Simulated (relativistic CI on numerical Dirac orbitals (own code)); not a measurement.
# Ions with 41 electrons, Ra⁴⁷⁺ to Pu⁵³⁺: levels along an isoelectronic sequence

How do the lowest levels of 41-electron ions move as Z rises from 88 to 94? Each ion is run with the same configurations.

Method: Dirac-Coulomb-Breit CI, KLI orbitals optimised for each configuration, model QED (radiative potential, 1s self-energy scaled to tabulated hydrogen-like ionisation energies). Code: relativistic CI on numerical Dirac orbitals (own code) version 2.

**1. The system**

| Item | Value |
| --- | --- |
| electrons | 41 |
| ions | Ra⁴⁷⁺, Ac⁴⁸⁺, Th⁴⁹⁺, Pa⁵⁰⁺, U⁵¹⁺, Np⁵²⁺, Pu⁵³⁺ |
| configurations | [Kr] 4d5; [Kr] 4d4 5s; [Ar] 3d10 4s2 4p5 4d6; [Ar] 3d10 4s2 4p4 4d7; [Ar] 3d10 4s 4p6 4d6; [Kr] 4d4 5p; [Kr] 4d3 5s2 |

**2. Ra⁴⁷⁺ (Z = 88)**

The run's settings:

```ini
atom Ra  Z=88  charge=47  electrons=41
nucleus A=226  rms_radius_fm=5.7211
hamiltonian dirac-coulomb  breit=on  qed=on  c_scale=1
orbitals kli  potential=per-configuration
slater_scale 1
correlation none
mixing on
configurations
  [Kr] 4d5
  [Kr] 4d4 5s
  [Ar] 3d10 4s2 4p5 4d6
  [Ar] 3d10 4s2 4p4 4d7
  [Ar] 3d10 4s 4p6 4d6
  [Kr] 4d4 5p
  [Kr] 4d3 5s2
end
```

Main fields of the result record, rounded:

```text
{
  "status": "converged",
  "levels [i, E_cm, J2, conf, term, w_term, jj, w_jj, g, tau_s]": [
    [0, 0, 5, "4s2 4p6 4d5", "2D", 0.2624, "4d5/2", 0.9776, 1.264, "-"],
    [1, 310775.74, 5, "4s2 4p6 4d5", "6S", 0.33, "4d3/2^3 4d5/2^2", 0.9622, 1.333, 1.059e-06],
    [2, 361374.57, 7, "4s2 4p6 4d5", "4G", 0.3071, "4d3/2^3 4d5/2^2", 0.9941, 1.168, 2.257e-06],
    [3, 365181.36, 3, "4s2 4p6 4d5", "4D", 0.3762, "4d3/2^3 4d5/2^2", 0.9896, 1.141, 1.05e-06],
    [4, 373992.14, 11, "4s2 4p6 4d5", "2H", 0.4545, "4d3/2^3 4d5/2^2", 0.9925, 1.1, "-"],
    [5, 393122.09, 9, "4s2 4p6 4d5", "2G", 0.339, "4d3/2^3 4d5/2^2", 0.9842, 1.134, 0.001412],
    [6, 405688.12, 5, "4s2 4p6 4d5", "2D", 0.3643, "4d3/2^3 4d5/2^2", 0.9702, 1.129, 5.474e-05],
    [7, 419518.61, 1, "4s2 4p6 4d5", "4P", 0.3792, "4d3/2^3 4d5/2^2", 0.9481, 1.767, 0.0002221],
    [8, 424115.35, 7, "4s2 4p6 4d5", "2F", 0.3995, "4d3/2^3 4d5/2^2", 0.9854, 1.069, 4.174e-05],
    [9, 493359.74, 3, "4s2 4p6 4d5", "2D", 0.6403, "4d3/2^3 4d5/2^2", 0.9469, 0.8055, 1.417e-05],
    [10, 664142.85, 5, "4s2 4p6 4d5", "6S", 0.3688, "4d3/2^2 4d5/2^3", 0.9547, 1.325, 5.304e-07],
    [11, 704104.34, 7, "4s2 4p6 4d5", "4D", 0.5204, "4d3/2^2 4d5/2^3", 0.9946, 1.211, 9.323e-07],
    [12, 713047.49, 11, "4s2 4p6 4d5", "4G", 0.5033, "4d3/2^2 4d5/2^3", 0.9928, 1.094, 1.385e-06],
    [13, 717770.34, 9, "4s2 4p6 4d5", "4G", 0.6387, "4d3/2^2 4d5/2^3", 0.9842, 1.145, 1.386e-06],
    [14, 730255.44, 1, "4s2 4p6 4d5", "4D", 0.7865, "4d3/2^2 4d5/2^3", 0.9861, 0.4357, 7.488e-07],
    [15, 736262.18, 3, "4s2 4p6 4d5", "4P", 0.5347, "4d3/2^2 4d5/2^3", 0.9828, 1.165, 5.579e-07],
    [16, 739918.61, 13, "4s2 4p6 4d5", "2I", 0.9991, "4d3/2^2 4d5/2^3", 0.9991, 1.07, 6.935e-06],
    [17, 743377.98, 5, "4s2 4p6 4d5", "2F", 0.4168, "4d3/2^2 4d5/2^3", 0.9832, 1.024, 9.926e-07],
    [18, 769203.6, 9, "4s2 4p6 4d5", "2H", 0.5244, "4d3/2^2 4d5/2^3", 0.9971, 1.103, 8.68e-07],
    [19, 779196.24, 7, "4s2 4p6 4d5", "2G", 0.6103, "4d3/2^2 4d5/2^3", 0.9957, 0.985, 2.778e-06],
    "... 20 more rows left out ..."
  ],
  "lines, the strongest and those to the lowest levels [upper, lower, type, S_au, A_per_s, branching]": [
    [1, 0, "M1", 6.994, 9.438e+05, 0.9999],
    [2, 0, "M1", 2.774, 4.414e+05, 0.9965],
    [3, 0, "M1", 2.9, 9.524e+05, 0.9999],
    [6, 0, "M1", 0.03492, 1.048e+04, 0.5737],
    [8, 0, "M1", 0.09094, 2.339e+04, 0.9763],
    [9, 0, "M1", 0.07472, 6.051e+04, 0.8575],
    [10, 1, "M1", 8.637, 1.713e+06, 0.9088],
    [10, 2, "M1", 1.001, 1.25e+05, 0.06628],
    [11, 1, "M1", 1.309, 2.686e+05, 0.2504],
    [11, 2, "M1", 2.839, 3.854e+05, 0.3593]
  ],
  "n_levels_all": 803,
  "total_energy [Ha]": -23463.442399,
  "configurations [conf, odd, states, E_av_cm, breit_Ha, qed_Ha, corr_Ha]": [
    ["4s2 4p6 4d5", 0, 252, 777028, 31.24, 22.28, "-"],
    ["4s2 4p6 4d4 5s", 0, 420, 6.96936e+06, 31.23, 22.33, "-"],
    ["4s2 4p5 4d6", 1, 1260, 3.45241e+06, 31.17, 22.27, "-"],
    ["4s2 4p4 4d7", 0, 1800, 6.15988e+06, 31.09, 22.25, "-"],
    ["4s 4p6 4d6", 0, 420, 5.90411e+06, 31.19, 22.18, "-"],
    ["4s2 4p6 4d4 5p", 1, 1260, 8.02836e+06, 31.24, 22.29, "-"],
    ["4s2 4p6 4d3 5s2", 0, 120, 1.32561e+07, 31.22, 22.37, "-"]
  ]
}
```

It took 0.31 s on 1 thread, shared host.

**3. Ac⁴⁸⁺ (Z = 89)**

Changes to the settings of step 2:

```diff
@@ -1,3 +1,3 @@
-atom Ra  Z=88  charge=47  electrons=41
-nucleus A=226  rms_radius_fm=5.7211
+atom Ac  Z=89  charge=48  electrons=41
+nucleus A=227  rms_radius_fm=5.6697
 hamiltonian dirac-coulomb  breit=on  qed=on  c_scale=1
```

Main fields:

```text
{
  "status": "converged",
  "levels [i, E_cm, J2, conf, term, w_term, jj, w_jj, g, tau_s]": [
    [0, 0, 5, "4s2 4p6 4d5", "2D", 0.2643, "4d5/2", 0.9794, 1.26, "-"],
    [1, 332318.22, 5, "4s2 4p6 4d5", "6S", 0.3262, "4d3/2^3 4d5/2^2", 0.9655, 1.332, 8.741e-07],
    [2, 383533.85, 7, "4s2 4p6 4d5", "4G", 0.3052, "4d3/2^3 4d5/2^2", 0.9944, 1.168, 1.877e-06],
    [3, 387537.4, 3, "4s2 4p6 4d5", "4D", 0.3752, "4d3/2^3 4d5/2^2", 0.9902, 1.138, 8.779e-07],
    [4, 396256.94, 11, "4s2 4p6 4d5", "2H", 0.4565, "4d3/2^3 4d5/2^2", 0.993, 1.099, "-"],
    [5, 415898.14, 9, "4s2 4p6 4d5", "2G", 0.3424, "4d3/2^3 4d5/2^2", 0.9854, 1.133, 0.001213],
    [6, 428875.87, 5, "4s2 4p6 4d5", "2D", 0.3692, "4d3/2^3 4d5/2^2", 0.9725, 1.128, 4.837e-05],
    [7, 443429.18, 1, "4s2 4p6 4d5", "4P", 0.3733, "4d3/2^3 4d5/2^2", 0.9518, 1.761, 0.0001972],
    [8, 447435.38, 7, "4s2 4p6 4d5", "2F", 0.3994, "4d3/2^3 4d5/2^2", 0.9864, 1.067, 3.533e-05],
    [9, 518565.74, 3, "4s2 4p6 4d5", "2D", 0.6436, "4d3/2^3 4d5/2^2", 0.9513, 0.8063, 1.227e-05],
    [10, 707602.3, 5, "4s2 4p6 4d5", "6S", 0.3724, "4d3/2^2 4d5/2^3", 0.9583, 1.327, 4.419e-07],
    [11, 748377.3, 7, "4s2 4p6 4d5", "4D", 0.5205, "4d3/2^2 4d5/2^3", 0.9949, 1.211, 7.738e-07],
    [12, 757317.1, 11, "4s2 4p6 4d5", "4G", 0.5047, "4d3/2^2 4d5/2^3", 0.9934, 1.094, 1.151e-06],
    [13, 762160.35, 9, "4s2 4p6 4d5", "4G", 0.6409, "4d3/2^2 4d5/2^3", 0.9854, 1.145, 1.151e-06],
    "... 26 more rows left out ..."
  ],
  "n_levels_all": 803,
  "total_energy [Ha]": -24110.021852,
  "configurations [conf, odd, states, E_av_cm, breit_Ha, qed_Ha, corr_Ha]": [
    ["4s2 4p6 4d5", 0, 252, 822326, 32.53, 23.27, "-"],
    ["4s2 4p6 4d4 5s", 0, 420, 7.22668e+06, 32.52, 23.32, "-"],
    ["4s2 4p5 4d6", 1, 1260, 3.58536e+06, 32.45, 23.26, "-"],
    ["4s2 4p4 4d7", 0, 1800, 6.38102e+06, 32.37, 23.24, "-"],
    ["4s 4p6 4d6", 0, 420, 6.143e+06, 32.47, 23.17, "-"],
    ["4s2 4p6 4d4 5p", 1, 1260, 8.33389e+06, 32.52, 23.28, "-"],
    ["4s2 4p6 4d3 5s2", 0, 120, 1.37266e+07, 32.51, 23.37, "-"]
  ]
}
```

Run time: 0.32 s. Hardware: 1 thread, shared host.

**4. Th⁴⁹⁺ (Z = 90)**

Changes to the settings of step 3:

```diff
@@ -1,3 +1,3 @@
-atom Ac  Z=89  charge=48  electrons=41
-nucleus A=227  rms_radius_fm=5.6697
+atom Th  Z=90  charge=49  electrons=41
+nucleus A=232  rms_radius_fm=5.7848
 hamiltonian dirac-coulomb  breit=on  qed=on  c_scale=1
```

Main fields:

```text
{
  "status": "converged",
  "levels [i, E_cm, J2, conf, term, w_term, jj, w_jj, g, tau_s]": [
    [0, 0, 5, "4s2 4p6 4d5", "2D", 0.2661, "4d5/2", 0.981, 1.256, "-"],
    [1, 354903.44, 5, "4s2 4p6 4d5", "6S", 0.3225, "4d3/2^3 4d5/2^2", 0.9684, 1.33, 7.237e-07],
    [2, 406735.43, 7, "4s2 4p6 4d5", "4G", 0.3034, "4d3/2^3 4d5/2^2", 0.9947, 1.168, 1.565e-06],
    [3, 410937.9, 3, "4s2 4p6 4d5", "4D", 0.3743, "4d3/2^3 4d5/2^2", 0.9908, 1.135, 7.359e-07],
    [4, 419557.18, 11, "4s2 4p6 4d5", "2H", 0.4584, "4d3/2^3 4d5/2^2", 0.9935, 1.098, "-"],
    [5, 439710.88, 9, "4s2 4p6 4d5", "2G", 0.3457, "4d3/2^3 4d5/2^2", 0.9864, 1.132, 0.001036],
    [6, 453097.67, 5, "4s2 4p6 4d5", "2D", 0.3739, "4d3/2^3 4d5/2^2", 0.9746, 1.127, 4.263e-05],
    [7, 468375.02, 1, "4s2 4p6 4d5", "4P", 0.3677, "4d3/2^3 4d5/2^2", 0.9553, 1.756, 0.0001745],
    [8, 471795.8, 7, "4s2 4p6 4d5", "2F", 0.3993, "4d3/2^3 4d5/2^2", 0.9873, 1.066, 2.996e-05],
    [9, 544796.48, 3, "4s2 4p6 4d5", "2D", 0.6468, "4d3/2^3 4d5/2^2", 0.9553, 0.8069, 1.062e-05],
    [10, 753156.86, 5, "4s2 4p6 4d5", "6S", 0.3757, "4d3/2^2 4d5/2^3", 0.9616, 1.329, 3.692e-07],
    [11, 794731.53, 7, "4s2 4p6 4d5", "4D", 0.5205, "4d3/2^2 4d5/2^3", 0.9953, 1.211, 6.441e-07],
    [12, 803663.39, 11, "4s2 4p6 4d5", "4G", 0.5059, "4d3/2^2 4d5/2^3", 0.9939, 1.094, 9.586e-07],
    [13, 808631.53, 9, "4s2 4p6 4d5", "4G", 0.6429, "4d3/2^2 4d5/2^3", 0.9866, 1.144, 9.585e-07],
    "... 26 more rows left out ..."
  ],
  "n_levels_all": 803,
  "total_energy [Ha]": -24767.650171,
  "configurations [conf, odd, states, E_av_cm, breit_Ha, qed_Ha, corr_Ha]": [
    ["4s2 4p6 4d5", 0, 252, 869698, 33.85, 24.29, "-"],
    ["4s2 4p6 4d4 5s", 0, 420, 7.48814e+06, 33.84, 24.34, "-"],
    ["4s2 4p5 4d6", 1, 1260, 3.72323e+06, 33.76, 24.27, "-"],
    ["4s2 4p4 4d7", 0, 1800, 6.60993e+06, 33.68, 24.25, "-"],
    ["4s 4p6 4d6", 0, 420, 6.39072e+06, 33.78, 24.18, "-"],
    ["4s2 4p6 4d4 5p", 1, 1260, 8.64536e+06, 33.84, 24.3, "-"],
    ["4s2 4p6 4d3 5s2", 0, 120, 1.42033e+07, 33.82, 24.39, "-"]
  ]
}
```

Run time: 0.32 s. Hardware: 1 thread, shared host.

(Part 1 of 2 ends here.)
